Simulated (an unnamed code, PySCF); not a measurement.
# Gd(OCH3)3: plane waves, with and without spin–orbit coupling, part 2 of 3

Aim: solve Gd(OCH3)3 in a box with plane waves and see what spin–orbit coupling and a Hubbard U change. The structure is generated, not taken from experiment.

unnamed code; DFT PBE, plane waves, PAW, molecule in a box with 9 Å of vacuum. The steps go on from the part before.

## Step 4: Scalar-relativistic, with U

Input file input.yaml:

```yaml
crystal:
  lattice:
    - [15.72, 0.0, 0.0]
    - [0.0, 16.59, 0.0]
    - [0.0, 0.0, 10.73]
  atoms:
    - { symbol: Gd, position: [0.46534415, 0.49553406, 0.49176701], spin: 7.0 }
    - { symbol: O, position: [0.59844529, 0.49579084, 0.49069525] }
    - { symbol: C, position: [0.68673155, 0.49549186, 0.48952377] }
    - { symbol: H, position: [0.71283333, 0.53792285, 0.4193849] }
    - { symbol: H, position: [0.71359415, 0.51359132, 0.58091612] }
    - { symbol: H, position: [0.71293448, 0.43503918, 0.46766263] }
    - { symbol: O, position: [0.39855916, 0.6046299, 0.49069525] }
    - { symbol: C, position: [0.35468957, 0.67722785, 0.48952377] }
    - { symbol: H, position: [0.30285814, 0.67743159, 0.4193849] }
    - { symbol: H, position: [0.32471565, 0.69022182, 0.58091612] }
    - { symbol: H, position: [0.39683842, 0.7289566, 0.46766263] }
    - { symbol: O, position: [0.39902799, 0.38618204, 0.49069525] }
    - { symbol: C, position: [0.35461196, 0.31388246, 0.48952377] }
    - { symbol: H, position: [0.38034097, 0.27124774, 0.4193849] }
    - { symbol: H, position: [0.35772265, 0.28278903, 0.58091612] }
    - { symbol: H, position: [0.28625954, 0.32260639, 0.46766263] }
basis:
  ecutwfc: 420
  ecutrho_ratio: 4
kpoints:
  mp_grid: { grid: [1, 1, 1] }
hamiltonian:
  xc: pbe
  hubbard: { sites: [{ species: Gd, l: f, u_eff: 5.0 }] }
scf:
  occupations: { method: gaussian, width: 0.01 }
output:
  forces: true
  eigenvalues: true
  populations: true
  hubbard: { sites: [{ species: Gd, l: f }] }
magnetization:
  spin_polarized: true
```

Started as:

```console
$ dft run input.yaml --threads 4 --pin off --max-ram 8192MiB --backend cpu --events-out ev --progress --plain --runs-dir out
```

Log:

```text
Warning: RAYON_NUM_THREADS=4 ignored (pool sized by the plan → 4); use --threads N
Gd: projections on atomic orbitals take those of the free atom [Kr 4d10] 4f7 5s2 5p6 5d1 6s2, of charge +0.00 (hamiltonian.pseudopotentials.projection_atoms); the dataset's partial waves leave at most 2.5e-4 of an orbital's norm unspanned inside its sphere
O: projections on atomic orbitals take those of the free atom [He] 2s2 2p4, of charge +0.00 (hamiltonian.pseudopotentials.projection_atoms); the dataset's partial waves leave at most 1.9e-8 of an orbital's norm unspanned inside its sphere
C: projections on atomic orbitals take those of the free atom [He] 2s2 2p2, of charge +0.00 (hamiltonian.pseudopotentials.projection_atoms); the dataset's partial waves leave at most 3.7e-9 of an orbital's norm unspanned inside its sphere
H: projections on atomic orbitals take those of the free atom 1s1, of charge +0.00 (hamiltonian.pseudopotentials.projection_atoms); the dataset's partial waves leave at most 1.2e-11 of an orbital's norm unspanned inside its sphere
Engine: dft, aarch64-unknown-linux-gnu
Pseudopotentials: kind: paw
Pseudopotential: Gd, paw, valence charge 18, recommended cutoff 420 eV (normal), Gd.paw
Pseudopotential: O, paw, valence charge 6, recommended cutoff 420 eV (normal), O.paw
Pseudopotential: C, paw, valence charge 4, recommended cutoff 420 eV (normal), C.paw
Pseudopotential: H, paw, valence charge 1, recommended cutoff 420 eV (normal), H.paw
Functional definition: PBE
  parameter kappa = 0.804
  parameter beta = 0.06672455060314922
  exchange = pbe_x(kappa = kappa, mu = beta*pi^2/3)
  correlation = pbe_c(beta = beta)
Crystal: 16 atoms, lattice volume = 2798.328 Å³
Basis set: ecut = 420 eV, 54637 PW (Γ), exchange–correlation on 216×240×144 points (8 copies of the dense FFT grid, shifted against one another)
Bands: 48, of which v1, the nominal top of the filled ones, is band 29 counted from 1 (28 counted from 0)
Symmetry: 1 space group operations
Space group: P1 (ITA 1), of the structure as read, at distance tolerance 1.4e-4 Å
Magnetic group: BNS 1.1 (UNI 1), of the structure as read, at distance tolerance 1.4e-4 Å
k-points: 1
Non-local potential: Gd, projectors of the file, l = 0: 3, l = 1: 2, l = 2: 2, l = 3: 3
Non-local potential: O, projectors of the file, l = 0: 2, l = 1: 2, l = 2: 1
Non-local potential: C, projectors of the file, l = 0: 2, l = 1: 2, l = 2: 1
Non-local potential: H, projectors of the file, l = 0: 2, l = 1: 1
PAW form: soft (Blöchl's): semilocal exchange-correlation on the pseudo side does not see the compensation charge
PAW one-centre angular grid: Gd, 590 points (default); XC on 64 Gauss nodes
PAW one-centre angular grid: O, 110 points (default); XC on 64 Gauss nodes
PAW one-centre angular grid: C, 110 points (default); XC on 64 Gauss nodes
PAW one-centre angular grid: H, 110 points (default); XC on 64 Gauss nodes
Initial density: superposition of atomic densities (neutral atoms: chi_scale 0, normalization atom)
Starting moments: Σ|m| = 7 μB on 1 of 16 sites
Initial wavefunctions: pseudopotential atomic-orbital guess
Functional: x = pbe(κ = 0.804, μ = 0.2195149727645171), c = pbe(β = 0.06672455060314922)
SCF iter   1: F=—  HF=-11944.915594 eV  |F-HF|=—  |Δ(HF+E_count)|=         —  Δρ=1.83e-2 (↑1.70e-2 ↓1.83e-2)  dr2=3.79e1  dr2_m=4.13e-1  M=7.000 μB ∫|m|=7.038 μB  β_m=0.30  ethr=3.10e-3  ⟨swp⟩=11.5  Hψ=601  notcnv=0  defer=7
Mixer restart at iter 1: flushing history
preconditioner: auto → Resta (q_TF=auto, 1.426 Å⁻¹)  ε∞=1.1  [insulator: Δε(μ)=5.951 eV  Ē_g=12.994 eV  σ=0.010 eV  W_gap=1.00  n_scr=144 (ndim 8)  ℏωp=4.6 eV  f_vac=0.842  D(μ)=0.00/eV (n_scr^D=0)  ε∞_Penn≈1.1  vacuum switching on, ρ_ref=1.2e-2 e/Å³]
spin=Collinear: Resta preconditioning applied to the charge; magnetization (m = ρ↑ − ρ↓) channel mixes plain (no charge-response kernel on spin).
SCF iter   2: F=—  HF=-11934.665276 eV  |F-HF|=—  |Δ(HF+E_count)|=    1.03e1  Δρ=8.41e-3 (↑8.01e-3 ↓8.41e-3)  dr2=5.54e0  dr2_m=2.19e-1  M=7.000 μB ∫|m|=7.058 μB  β_m=0.36  ethr=3.10e-3  ⟨swp⟩=5.0  Hψ=261  notcnv=0  defer=24
SCF iter   3: F=—  HF=-11933.051896 eV  |F-HF|=—  |Δ(HF+E_count)|=    1.61e0  Δρ=4.31e-3 (↑3.79e-3 ↓4.31e-3)  dr2=1.02e0  dr2_m=6.88e-2  M=7.000 μB ∫|m|=7.082 μB  β_m=0.48  ethr=3.10e-3  ⟨swp⟩=4.0  Hψ=177  notcnv=0  defer=24
SCF iter   4: F=—  HF=-11932.808935 eV  |F-HF|=—  |Δ(HF+E_count)|=   2.43e-1  Δρ=1.05e-3 (↑1.03e-3 ↓1.05e-3)  dr2=4.25e-2  dr2_m=9.33e-3  M=7.000 μB ∫|m|=7.104 μB  β_m=0.49  ethr=1.79e-3  ⟨swp⟩=3.5  Hψ=174  notcnv=0  defer=22
SCF iter   5: F=—  HF=-11932.814687 eV  |F-HF|=—  |Δ(HF+E_count)|=   5.75e-3  Δρ=3.53e-4 (↑2.57e-4 ↓3.53e-4)  dr2=3.23e-3  dr2_m=1.40e-3  M=7.000 μB ∫|m|=7.108 μB  β_m=0.64  ethr=7.45e-5  ⟨swp⟩=4.0  Hψ=185  notcnv=0  defer=22
SCF iter   6: F=—  HF=-11932.818520 eV  |F-HF|=—  |Δ(HF+E_count)|=   3.83e-3  Δρ=1.33e-4 (↑1.33e-4 ↓1.29e-4)  dr2=1.60e-3  dr2_m=3.82e-5  M=7.000 μB ∫|m|=7.114 μB  β_m=0.58  ethr=5.66e-6  ⟨swp⟩=4.5  Hψ=200  notcnv=0  defer=22
SCF iter   7: F=—  HF=-11932.818370 eV  |F-HF|=—  |Δ(HF+E_count)|=   1.50e-4  Δρ=4.67e-5 (↑4.67e-5 ↓4.07e-5)  dr2=9.60e-5  dr2_m=2.41e-5  M=7.000 μB ∫|m|=7.115 μB  β_m=0.60  ethr=2.80e-6  ⟨swp⟩=4.0  Hψ=190  notcnv=0  defer=22
SCF iter   8: F=—  HF=-11932.818439 eV  |F-HF|=—  |Δ(HF+E_count)|=   6.87e-5  Δρ=3.14e-5 (↑2.68e-5 ↓3.14e-5)  dr2=7.53e-5  dr2_m=1.93e-6  M=7.000 μB ∫|m|=7.117 μB  β_m=0.50  ethr=1.68e-7  ⟨swp⟩=2.0  Hψ=157  notcnv=0  defer=22
SCF iter   9: F=—  HF=-11932.818429 eV  |F-HF|=—  |Δ(HF+E_count)|=   1.01e-5  Δρ=1.16e-5 (↑6.16e-6 ↓1.16e-5)  dr2=5.29e-6  dr2_m=4.69e-7  M=7.000 μB ∫|m|=7.117 μB  β_m=0.58  ethr=1.32e-7  ⟨swp⟩=2.0  Hψ=145  notcnv=0  defer=22
SCF iter  10: F=—  HF=-11932.818430 eV  |F-HF|=—  |Δ(HF+E_count)|=   1.72e-6  Δρ=3.44e-6 (↑3.44e-6 ↓3.02e-6)  dr2=4.09e-7  dr2_m=1.60e-7  M=7.000 μB ∫|m|=7.117 μB  β_m=0.64  ethr=9.28e-9  ⟨swp⟩=2.0  Hψ=139  notcnv=0  defer=22
SCF iter  11: F=—  HF=-11932.818431 eV  |F-HF|=—  |Δ(HF+E_count)|=   4.09e-7  Δρ=1.83e-6 (↑9.14e-7 ↓1.83e-6)  dr2=8.93e-8  dr2_m=3.45e-8  M=7.000 μB ∫|m|=7.118 μB  β_m=0.65  ethr=7.17e-10  ⟨swp⟩=2.0  Hψ=139  notcnv=0  defer=22
SCF iter  12: F=-11932.818431 eV  HF=-11932.818431 eV  |F-HF|=4.55e-10  |Δ(HF+E_count)|=   5.57e-8  Δρ=5.01e-7 (↑5.01e-7 ↓4.98e-7)  dr2=3.85e-9  dr2_m=5.32e-9  M=7.000 μB ∫|m|=7.118 μB  ethr=1.57e-10  ⟨swp⟩=30.5  Hψ=1097  notcnv=0
SCF 1 converged in 12 iterations: F = -11932.818431 eV  dr2 = 3.85e-9
iteration 12: the least curvature of the free energy that was read at this close is 0.870 (0.870 in the run's own bands): not negative
SCF converged after 12 iterations
Magnetization: 7.0000 μB (32.0000 up, 25.0000 down)
Absolute magnetization: 7.1177 μB (∫|ρ↑−ρ↓|, with the PAW one-centre terms)
Spin contamination: 0.0099 ħ² per cell (⟨S²⟩ above its minimum at these occupations)
Per-site moments (μB) at R_I (Å): [(6.7460143943946065, 0.8631071368017729), (-0.013191044697779658, 0.5725193895372345), (-0.0003406882269876482, 0.45751014533107537), (-0.00021253513942851083, 0.4575351983815626), (-0.0003908218575590492, 0.45751014533107537), (1.2594318204653253e-5, 0.45758158271331517), (-0.01319182541731406, 0.5725177266240761), (-0.000341392383121833, 0.45751161233775384), (-0.00021250429617404907, 0.4575378372876533), (-0.0003907585420564824, 0.45751161233775384), (1.294142114271365e-5, 0.4575791123668682), (-0.013192588632280466, 0.5725211035895965), (-0.00034154114019175003, 0.45751006481520945), (-0.0002124335856202852, 0.457534316549418), (-0.0003907317108901746, 0.45751006481520945), (1.3053027756579162e-5, 0.45758136446262404)]
Free energy (F): -11932.818431 eV
Harris-Foulkes:  -11932.818431 eV  (|F-HF|=4.55e-10)
Internal energy: -11932.818431 eV  (E = F + TS)
E sigma→0 (E₀):  -11932.818431 eV
Fermi energy:    -3.610905 eV
--- Per-component energies (eV) ---
  E_band       = -791.862185
  E_kinetic    = 1327.363420
  E_local      = -15179.370953  (includes V_loc(G=0)·N_el)
  E_nonlocal   = 527.074701
  E_hartree    = 6801.703592
  E_xc         = -678.782700
  E_vxc        = -816.448825  (∫ρ·V_xc dr)
  E_hubbard    = 0.187069  (on-site DFT+U / exact-exchange correction)
  E_vhub       = -17.286270  (the Hubbard potential's part of the band-sum identity)
  E_paw        = -7226.235055  (= ΣΔE_a)
  E_vpaw       = -236.598723  (= ΣTr[D̂ρ^β])
  E_aug_tail   = -0.005066  (compensation charges beyond the density's cutoff)
  E_ewald      = 2495.246563
  E_smearing   = -0.000000  (= −TS)
  E_closure    = -0.000000  (closes the sum)
  Σ components = -11932.818431   (vs F -11932.818431, Δ=0.00e0)
--- Forces (eV/Å), atoms counted from 1 ---
  atom   1  Gd    -0.00020377    -0.00007236    -0.00027170
  atom   2  O     -0.51434318     0.00452599     0.00421633
  atom   3  C      0.47855514     0.00036979    -0.00166284
  atom   4  H     -0.07246634    -0.04738427     0.04949444
  atom   5  H     -0.07494587    -0.02099748    -0.06656487
  atom   6  H     -0.07119059     0.06449671     0.01460380
  atom   7  O      0.25344985    -0.44773221     0.00427776
  atom   8  C     -0.24010122     0.41423282    -0.00166060
  atom   9  H      0.07755857    -0.03906857     0.04954097
  atom  10  H      0.05561733    -0.05454058    -0.06659527
  atom  11  H     -0.02010320    -0.09374372     0.01452945
  atom  12  O      0.26105288     0.44301190     0.00425787
  atom  13  C     -0.23898874    -0.41435708    -0.00167476
  atom  14  H     -0.00484490     0.08642011     0.04946680
  atom  15  H      0.01940954     0.07539715    -0.06658110
  atom  16  H      0.09153422     0.02939725     0.01462284
  max |Σ_I F_I| component: 4.46e-5 eV/Å
--- Band table (eV) ---
  k-point 0 ↑: bands = ["-48.6737", "-26.5866", "-26.5865", "-26.3137", "-23.3419", "-22.8000", "-22.7999", "-15.3860", "-15.1585", "-15.1584", "-11.0506", "-10.8926", "-10.8926", "-10.8331", "-10.7299", "-10.7299", "-10.6849", "-9.8083", "-9.8082", "-9.7303", "-9.7302", "-9.6940", "-9.6273", "-9.5704", "-9.3942", "-9.3942", "-5.6849", "-5.6848", "-5.5297", "-5.5297", "-5.3016", "-5.1021", "-2.1198", "-0.0941", "-0.0939", "-0.0644", "0.0900", "0.1083", "0.2933", "0.5055", "0.6406", "0.7905", "1.0171", "1.0709", "1.1363", "1.2644", "1.4337", "1.4682"]
  k-point 0 ↓: bands = ["-45.6113", "-24.9996", "-24.9996", "-24.1407", "-23.3368", "-22.2485", "-22.2485", "-15.3460", "-15.0915", "-15.0914", "-10.1134", "-9.8058", "-9.8057", "-9.7618", "-9.7617", "-9.7260", "-9.6982", "-9.4199", "-9.4198", "-5.6933", "-5.6932", "-5.4961", "-5.4960", "-5.3684", "-5.2801", "-1.7394", "-0.5582", "-0.5298", "-0.5298", "-0.4611", "-0.4611", "-0.3704", "-0.2710", "0.0053", "0.1331", "0.1518", "0.3987", "0.5105", "0.5177", "0.5314", "0.8059", "0.8227", "1.0390", "1.0816", "1.1656", "1.3330", "1.5622", "1.5760"]
Occupation matrices written to <dir>
--- Löwdin populations: 16 sites ---
  site symbol       q [e]    m [muB]
     0     Gd     16.7330     7.0243
     1      O      6.5354    -0.0094
     2      C      4.2080    -0.0013
     3      H      0.8210    -0.0003
     4      H      0.8202    -0.0006
     5      H      0.8219     0.0002
     6      O      6.5354    -0.0094
     7      C      4.2080    -0.0014
     8      H      0.8210    -0.0003
     9      H      0.8202    -0.0006
    10      H      0.8220     0.0002
    11      O      6.5354    -0.0094
    12      C      4.2081    -0.0014
    13      H      0.8210    -0.0003
    14      H      0.8202    -0.0006
    15      H      0.8219     0.0002
  spilling = 0.011358 (of n_electrons = 57.000000)
--- Occupation matrices: 1 shell (run DFT+U table (all-electron-ortho-atomic); ε = 2.09e-4) ---
  Gd0 f_4F: site group C1 (1)
  Gd0 f_4F up     Tr n = 6.9942  λ = 0.997 0.999 0.999 1.000 1.000 1.000 1.000  [x(x2-3y2) 1.00 A(1.00) | 6× xz2 0.17 A(1.00)]
  Gd0 f_4F dn     Tr n = 0.0700  λ = 0.006 0.006 0.006 0.006 0.010 0.011 0.024  [4× xz2 0.25 A(1.00) | x(x2-3y2) 0.84 A(1.00) | z3 0.84 A(1.00) | y(3x2-y2) 1.00 A(1.00)]
  Tr n, λ and their labels are of the run-group-symmetrised matrices; stabiliser: 1 of 2 elements of G0×{1,Θ} (closed), max defect 8.3e-16 at τ = 4.4e-5
```

Run time: 16 s. Hardware: 4 threads of Arm Neoverse V2, shared host; peak memory 2.1 GiB.

Levels from the highest filled one (eV). Filled: -0.58, -0.58, -0.43, -0.43, -0.39, -0.39, -0.27, -0.20, -0.18, 0.00. Empty: 2.98, 3.36, 4.54, 4.57, 4.57, 4.64, 4.64, 4.73.

The f shell of Gd1 holds 7.06 electrons.

(Part 2 of 3 ends here.)
